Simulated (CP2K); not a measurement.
**TiH4S4 (SMILES [SH][Ti]([SH])([SH])[SH]): IPEA1-xTB**

Aim: the vertical ionisation energy of TiH4S4 at IPEA1-xTB, from 2 runs. 

The results are computed with CP2K 2026.2.

2 further runs of the same task are left out: 2 that didn't finish.

## (1) The structure to begin with

The species is TiH4S4 (9 atoms), meant as a singlet with charge 0. As SMILES, `[SH][Ti]([SH])([SH])[SH]`. The shape comes from a force field and isn't a relaxed structure. This is one conformer, not always the lowest.

Bond lengths: S1–Ti2 2.372 Å, Ti2–S3 2.371 Å, Ti2–S4 2.349 Å, Ti2–S5 2.386 Å, S1–H6 1.468 Å, S3–H7 1.397 Å, S4–H8 1.383 Å, S5–H9 1.380 Å. Angles: S1–Ti2–S3 108.1°, S1–Ti2–S4 109.6°, S1–Ti2–S5 110.4°, S3–Ti2–S4 108.0°, S3–Ti2–S5 109.9°, S4–Ti2–S5 110.7°, Ti2–S1–H6 92.1°, Ti2–S3–H7 94.5°, Ti2–S4–H8 93.8°, Ti2–S5–H9 94.4°.

## (2) Energy and gradient at IPEA1-xTB

The input, molecule.xyz:

```xyz
9

S      0.354800     1.420900    -1.620200
Ti     0.139700     0.055400     0.307300
S      2.306700    -0.666000     0.945300
S     -1.136700    -1.847000    -0.212800
S     -0.863100     1.283600     2.089700
H     -1.068100     1.781300    -1.588900
H      2.427500    -1.587300    -0.098400
H     -0.222600    -2.321400    -1.136400
H     -1.849700     1.834100     1.297400
```

The input, gas.inp:

```
&GLOBAL
    PROJECT_NAME gas
    RUN_TYPE ENERGY_FORCE
    PRINT_LEVEL MEDIUM
&END GLOBAL
&FORCE_EVAL
    METHOD Quickstep
    &DFT
        ! Quickstep
        &QS
            METHOD XTB
            EPS_DEFAULT 1.0E-10
            &XTB
                GFN_TYPE TBLITE
                &TBLITE
                    METHOD IPEA1
                &END TBLITE
                CHECK_ATOMIC_CHARGES F
            &END XTB
        &END QS
        &POISSON
            PERIODIC NONE
            POISSON_SOLVER ANALYTIC
        &END POISSON
        &SCF
            SCF_GUESS ATOMIC
            EPS_SCF 1.0E-06
            MAX_SCF 150
            ADDED_MOS 4
            &DIAGONALIZATION
                ALGORITHM STANDARD
            &END DIAGONALIZATION
            &MIXING
                METHOD DIRECT_P_MIXING
                ALPHA 0.4
            &END MIXING
            &SMEAR ON
                METHOD FERMI_DIRAC
                ELECTRONIC_TEMPERATURE [K] 300
            &END SMEAR
        &END SCF
        ! extra output
        &PRINT
            &MOMENTS
                PERIODIC F
                REFERENCE COM
                MAX_MOMENT 1
            &END MOMENTS
            &MO ON
                ENERGIES T
                OCCUPATION_NUMBERS T
                NDIGITS 6
                &EACH
                    QS_SCF 0
                &END EACH
                ADD_LAST NUMERIC
            &END MO
            &HIRSHFELD OFF
            &END HIRSHFELD
        &END PRINT
    &END DFT
    ! atoms, cell and kinds
    &SUBSYS
        &CELL
            ABC 14.3 14.2 13.7
            PERIODIC NONE
        &END CELL
        &TOPOLOGY
            COORD_FILE_NAME molecule.xyz
            COORD_FILE_FORMAT XYZ
            &CENTER_COORDINATES
            &END CENTER_COORDINATES
        &END TOPOLOGY
    &END SUBSYS
    &PRINT
        &FORCES ON
        &END FORCES
    &END PRINT
&END FORCE_EVAL
```

On the command line:

```sh
$ OMP_NUM_THREADS=1 cp2k.psmp gas.inp > gas.out
```

The program printed:

```text
CP2K| version string:                                       CP2K version 2026.2
[...]
 GLOBAL| Method name                                                        CP2K
[...]
 GLOBAL| Run type                                                   ENERGY_FORCE
[...]
                             - Atoms:                                          9
[...]
                             - Spherical basis functions:                     53
[...]
 Number of electrons:                                                         32
[...]
  *** SCF run converged in    34 steps ***
[...]
  Fermi energy:                                                -0.35493917480377
[...]
 TB_DIPOLE| Moment [Debye]         -0.54361600      -0.24522963      -1.07019351
 TB_DIPOLE| Derivative [a.u.]       0.00000000       0.00000000       0.00000000
[...]
 ENERGY| Total FORCE_EVAL ( QS ) energy [hartree]            -18.456440727892048
 FORCES| Atomic forces [hartree/bohr]
 FORCES|   Atom     x               y               z               |f|
 FORCES|      1 -6.76948984E-02 -5.64075696E-03  2.99463841E-02   7.42374793E-02
 FORCES|      2  7.83381295E-03  3.00358020E-03  1.10488280E-02   1.38732375E-02
 FORCES|      3 -3.30891661E-02 -1.66802656E-02 -4.53415623E-02   5.85575055E-02
 FORCES|      4  4.32044296E-02  1.50450393E-02 -1.91178721E-02   4.95829505E-02
 FORCES|      5 -1.04720203E-02 -7.03112172E-03 -5.30893899E-02   5.45672356E-02
 FORCES|      6  6.28407953E-02 -1.58811053E-02 -9.89370496E-04   6.48240226E-02
 FORCES|      7 -3.54011654E-03  2.72009677E-02  3.20098726E-02   4.21551541E-02
 FORCES|      8 -2.43619348E-02  1.32671832E-02  2.52244930E-02   3.74939603E-02
 FORCES|      9  2.52790984E-02 -1.32835208E-02  2.03086172E-02   3.50417561E-02
 FORCES| Sum     3.12250226E-17 -6.93889390E-18 -3.12250226E-17
 FORCES| Total atomic force                                       4.47006971E-17
[...]
```

It took 0.32 s on 1 thread of Arm Neoverse V1, shared host.

## (3) The doublet cation, same level

molecule.xyz is that of step 2.

The input, molecule.inp:

```
&GLOBAL
  PROJECT molecule
  RUN_TYPE ENERGY_FORCE
  PRINT_LEVEL MEDIUM
&END GLOBAL
&FORCE_EVAL
  METHOD Quickstep
  &DFT
    CHARGE 1
    MULTIPLICITY 2
    UKS T
    # Quickstep
    &QS
      METHOD XTB
      EPS_DEFAULT 1.0E-10
      &XTB
        GFN_TYPE TBLITE
        &TBLITE
          METHOD IPEA1
        &END TBLITE
        CHECK_ATOMIC_CHARGES F
      &END XTB
    &END QS
    &POISSON
      PERIODIC NONE
      POISSON_SOLVER ANALYTIC
    &END POISSON
    # SCF settings
    &SCF
      SCF_GUESS ATOMIC
      EPS_SCF 1.0E-06
      MAX_SCF 150
      ADDED_MOS 4
      &DIAGONALIZATION
        ALGORITHM STANDARD
      &END DIAGONALIZATION
      &MIXING
        METHOD DIRECT_P_MIXING
        ALPHA 0.4
      &END MIXING
    &END SCF
    # extra output
    &PRINT
      &MOMENTS
        PERIODIC F
        REFERENCE COM
        MAX_MOMENT 1
      &END MOMENTS
      &MO ON
        ENERGIES T
        OCCUPATION_NUMBERS T
        NDIGITS 6
        &EACH
          QS_SCF 0
        &END EACH
        ADD_LAST NUMERIC
      &END MO
      &HIRSHFELD OFF
      &END HIRSHFELD
    &END PRINT
  &END DFT
  # atoms, cell and kinds
  &SUBSYS
    # vacuum box
    &CELL
      ABC 14.3 14.2 13.7
      PERIODIC NONE
    &END CELL
    &TOPOLOGY
      COORD_FILE_NAME molecule.xyz
      COORD_FILE_FORMAT XYZ
      &CENTER_COORDINATES
      &END CENTER_COORDINATES
    &END TOPOLOGY
  &END SUBSYS
  # extra output
  &PRINT
    &FORCES ON
    &END FORCES
  &END PRINT
&END FORCE_EVAL
```

On the command line:

```sh
$ OMP_NUM_THREADS=1 cp2k.psmp -i molecule.inp > molecule.out 2>&1
```

The program printed:

```text
CP2K| version string:                                       CP2K version 2026.2
[...]
 GLOBAL| Method name                                                        CP2K
[...]
 GLOBAL| Run type                                                   ENERGY_FORCE
[...]
                             - Atoms:                                          9
[...]
                             - Spherical basis functions:                     53
[...]
 Number of electrons:                                                         16
[...]
  *** SCF run converged in    62 steps ***
[...]
  Fermi energy:                                                -0.54533339159249
[...]
 TB_DIPOLE| Moment [Debye]         -0.94056398      -0.28505624      -1.84613642
 TB_DIPOLE| Derivative [a.u.]       0.00000000       0.00000000       0.00000000
[...]
 ENERGY| Total FORCE_EVAL ( QS ) energy [hartree]            -18.008887154201943
 FORCES| Atomic forces [hartree/bohr]
 FORCES|   Atom     x               y               z               |f|
 FORCES|      1 -6.79156078E-02 -6.89194982E-03  2.95361518E-02   7.43801924E-02
 FORCES|      2  8.99439497E-03  2.79916975E-03  1.32874483E-02   1.62877492E-02
 FORCES|      3 -3.48163381E-02 -1.57131548E-02 -4.44503020E-02   5.86081051E-02
 FORCES|      4  4.30219845E-02  1.66958310E-02 -1.97252605E-02   5.01869289E-02
 FORCES|      5 -8.77089273E-03 -7.49822061E-03 -5.28472896E-02   5.40924014E-02
 FORCES|      6  6.19520046E-02 -1.39593984E-02 -1.58433741E-03   6.35250014E-02
 FORCES|      7 -2.01709053E-03  2.59619883E-02  3.07717112E-02   4.03111858E-02
 FORCES|      8 -2.36216272E-02  1.08494691E-02  2.46501905E-02   3.58235138E-02
 FORCES|      9  2.31731722E-02 -1.22437345E-02  2.03616877E-02   3.31889028E-02
 FORCES| Sum     1.66533454E-16 -6.59194921E-17  1.49186219E-16
 FORCES| Total atomic force                                       2.33099332E-16
[...]
```

It took 0.46 s on 1 thread of Arm Neoverse V1, shared host.

## (4) Outcome

At IPEA1-xTB:

| quantity | value |
| --- | --- |
| singlet TiH4S4: total energy | -18.45644 Eh |
| singlet TiH4S4: dipole moment (from atomic charges alone) | 1.23 D |
| singlet TiH4S4: HOMO energy | -10.85 eV |
| singlet TiH4S4: LUMO energy | -8.78 eV |
| singlet TiH4S4: HOMO–LUMO gap | 2.07 eV |
| singlet TiH4S4: largest force on an atom | 3.817 eV/Å |
| doublet cation: total energy | -18.00889 Eh |
| doublet cation: HOMO energy (highest over α and β) | -14.93 eV |
| doublet cation: LUMO energy (lowest over α and β) | -14.75 eV |
| doublet cation: largest force on an atom | 3.825 eV/Å |
| vertical ionisation energy (to the doublet cation) | 12.179 eV |

**Reading.** Removing an electron at fixed nuclei costs 12.18 eV (1175 kJ/mol). The largest force (singlet TiH4S4) is 3.82 eV/Å: the shape isn't a stationary point for this species at this level. No empirical shift is applied, and without it xTB methods put this difference several eV too high. The dipole (singlet TiH4S4) comes from point charges on the atoms alone, without atomic dipoles, so it is partial.
